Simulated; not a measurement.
# Cs2BN2: a trial structure relaxed

Where does this trial cell of Cs2BN2 go when cell and atoms are let free?

Program: an electronic-structure code. Level of theory: DFT PBE, scalar-relativistic, plane waves, PAW. These are calculated values, not measurements.

1 further run of the same task is left out (it didn't finish).

### Step 1. The structure to begin with

Symmetry: P6/mmm, No. 191, hexagonal system. The conventional cell has a = 4.397 Å, b = 4.397 Å, c = 9.128 Å, α = 90.00°, β = 90.00°, γ = 120.00°. Around Cs (site symmetry 6mm) lie 1 B at 2.39 Å. B (site symmetry 6/mmm) is surrounded by 2 Cs at 2.39 Å. N (site symmetry -6m2) has 3 B at 2.54 Å and 3 N at 2.54 Å as nearest neighbours.

Structure file:

```cif
data_structure
_symmetry_space_group_name_H-M 'P6/mmm'
_symmetry_Int_Tables_number 191
_cell_length_a 4.3965
_cell_length_b 4.3965
_cell_length_c 9.1282
_cell_angle_alpha 90.000
_cell_angle_beta 90.000
_cell_angle_gamma 120.000
_cell_volume 152.80
loop_
_atom_site_label
_atom_site_type_symbol
_atom_site_symmetry_multiplicity
_atom_site_Wyckoff_symbol
_atom_site_fract_x
_atom_site_fract_y
_atom_site_fract_z
_atom_site_occupancy
Cs1 Cs 2 e 0.00000 0.00000 0.73835 1
B1 B 1 a 0.00000 0.00000 0.00000 1
N1 N 2 c 0.33333 0.66667 0.00000 1
```

The cell is invented: random cell by space group and Wyckoff sites (P6/mmm, No. 191). Lengths come from tabulated atomic sizes and are only a guess.

### Step 2. Probe: one point on a coarse mesh

Input file input.yaml:

```yaml
crystal:
  lattice:
    - [4.3965088, 0.0, 0.0]
    - [-2.1982544, 3.80748831, 0.0]
    - [0.0, 0.0, 9.12821134]
  atoms:
    - { symbol: Cs, position: [0.0, 0.0, 0.73835172] }
    - { symbol: Cs, position: [0.0, 0.0, 0.26164828] }
    - { symbol: B, position: [0.0, 0.0, 0.0] }
    - { symbol: "N", position: [0.33333333, 0.66666667, 0.0] }
    - { symbol: "N", position: [0.66666667, 0.33333333, 0.0] }
basis:
  ecutwfc: 420
kpoints:
  mp_grid: { grid: [6, 6, 2] }
hamiltonian:
  xc: pbe
scf:
  occupations: { method: gaussian, width: 0.1 }
  lower_state_search: "off"
output:
  forces: true
  stress: true
  eigenvalues: true
```

Run with:

```console
> dft run input.yaml --threads 1 --pin off --max-ram 2048MiB --backend cpu --events-out ev --progress --plain --runs-dir out
```

The program printed (excerpt; [...] marks lines left out):

```text
Warning: RAYON_NUM_THREADS=1 ignored (pool sized by the plan → 1); use --threads N
[...]
Pseudopotentials: kind: paw
Pseudopotential: Cs, paw, valence charge 9, recommended cutoff 420 eV (normal), Cs.paw
Pseudopotential: B, paw, valence charge 3, recommended cutoff 420 eV (normal), B.paw
Pseudopotential: N, paw, valence charge 5, recommended cutoff 420 eV (normal), N.paw
Functional definition: PBE
[...]
Crystal: 5 atoms, lattice volume = 152.803 Å³
Basis set: ecut = 420 eV, 3001 PW (Γ), exchange–correlation on 60×60×128 points (8 copies of the dense FFT grid, shifted against one another)
Bands: 21, of which v1, the nominal top of the filled ones, is band 16 counted from 1 (15 counted from 0)
Symmetry: 24 space group operations
[...]
--- Forces (eV/Å), atoms counted from 1 ---
  atom   1  Cs     0.00000000    -0.00000000    -1.16007067
  atom   2  Cs     0.00000000     0.00000000     1.16007067
  atom   3  B      0.00000000    -0.00000000     0.00000000
  atom   4  N      0.00000000    -0.00000000    -0.00000000
  atom   5  N     -0.00000000     0.00000000     0.00000000
[...]
--- Stress (GPa, compression-positive) ---
       -9.203841       0.000000      -0.000000
        0.000000      -9.203841      -0.000000
       -0.000000      -0.000000       7.312052
  P = ⅓ Tr σ = -3.6985 GPa (-36.985 kbar)
--- Band table (eV; the first three rows and the last of 14) ---
  k-point 0: bands = ["-18.0283", "-17.9942", "-8.6916", "-5.8962", "-5.4789", "-5.3609", "-4.4640", "-4.4640", "-4.3958", "-4.3958", "1.7031", "2.8277", "2.8277", "2.9702", "3.5534", "3.5534", "4.6491", "5.1919", "6.1381", "7.4305", "7.8495"]
[...]
```

Run time: 3.2 s. Hardware: 1 thread of Arm Neoverse V2, shared host; peak memory 0.37 GiB.

Read-out: pressure -3.7 GPa, largest force 1.16 eV/Å, gap on this mesh none (metal). A cheap, loose relaxation comes first.

### Step 3. Spin check on a coarse mesh

Changes to input.yaml since step 2:

```diff
@@ -9,4 +9,4 @@
     - { symbol: B, position: [0.0, 0.0, 0.0] }
-    - { symbol: "N", position: [0.33333333, 0.66666667, 0.0] }
-    - { symbol: "N", position: [0.66666667, 0.33333333, 0.0] }
+    - { symbol: "N", position: [0.33333333, 0.66666667, 0.0], spin: 1.0 }
+    - { symbol: "N", position: [0.66666667, 0.33333333, 0.0], spin: 1.0 }
 basis:
@@ -24 +24,4 @@
   eigenvalues: true
+  populations: true
+magnetization:
+  spin_polarized: true
```

Run with:

```console
> dft run input.yaml --threads 1 --pin off --max-ram 2048MiB --backend cpu --events-out ev --progress --plain --runs-dir out
```

The program printed (excerpt; [...] marks lines left out):

```text
[...]
SCF converged after 30 iterations
Magnetization: 0.0229 μB (15.5115 up, 15.4885 down)
Absolute magnetization: 0.0369 μB (∫|ρ↑−ρ↓|, with the PAW one-centre terms)
Spin contamination: 0.0008 ħ² per cell (⟨S²⟩ above its minimum at these occupations)
[...]
        0.000000      -9.204068      -0.000000
       -0.000000      -0.000000       7.310427
  P = ⅓ Tr σ = -3.6992 GPa (-36.992 kbar)
--- Band table (eV; the first three rows and the last of 28) ---
[... band rows left out ...]
[...]
--- Löwdin populations: 5 sites ---
  site symbol       q [e]    m [muB]
     0     Cs      8.0829    -0.0015
     1     Cs      8.0829    -0.0015
     2      B      3.3880    -0.0031
     3      N      5.4905     0.0154
     4      N      5.4905     0.0154
  spilling = 0.015008 (of n_electrons = 31.000000)
```

It took 18 s on 1 thread of Arm Neoverse V2, shared host; peak memory 0.41 GiB.

Site by site:

| atom | Löwdin electrons |
| --- | --- |
| Cs1 | 8.08 |
| Cs2 | 8.08 |
| B3 | 3.39 |
| N4 | 5.49 |
| N5 | 5.49 |

The Löwdin counts miss 0.47 of the 31 electrons, which the atomic orbitals do not span, so they are no charges.

The same cell is solved with trial moments on N. The largest site moment that stays is 0.01 μB and the cell's total 0.02 μB. The workflow keeps spin only above 0.25 μB on a site, so the next run goes without spin.

(Part 1 of 3 ends here.)
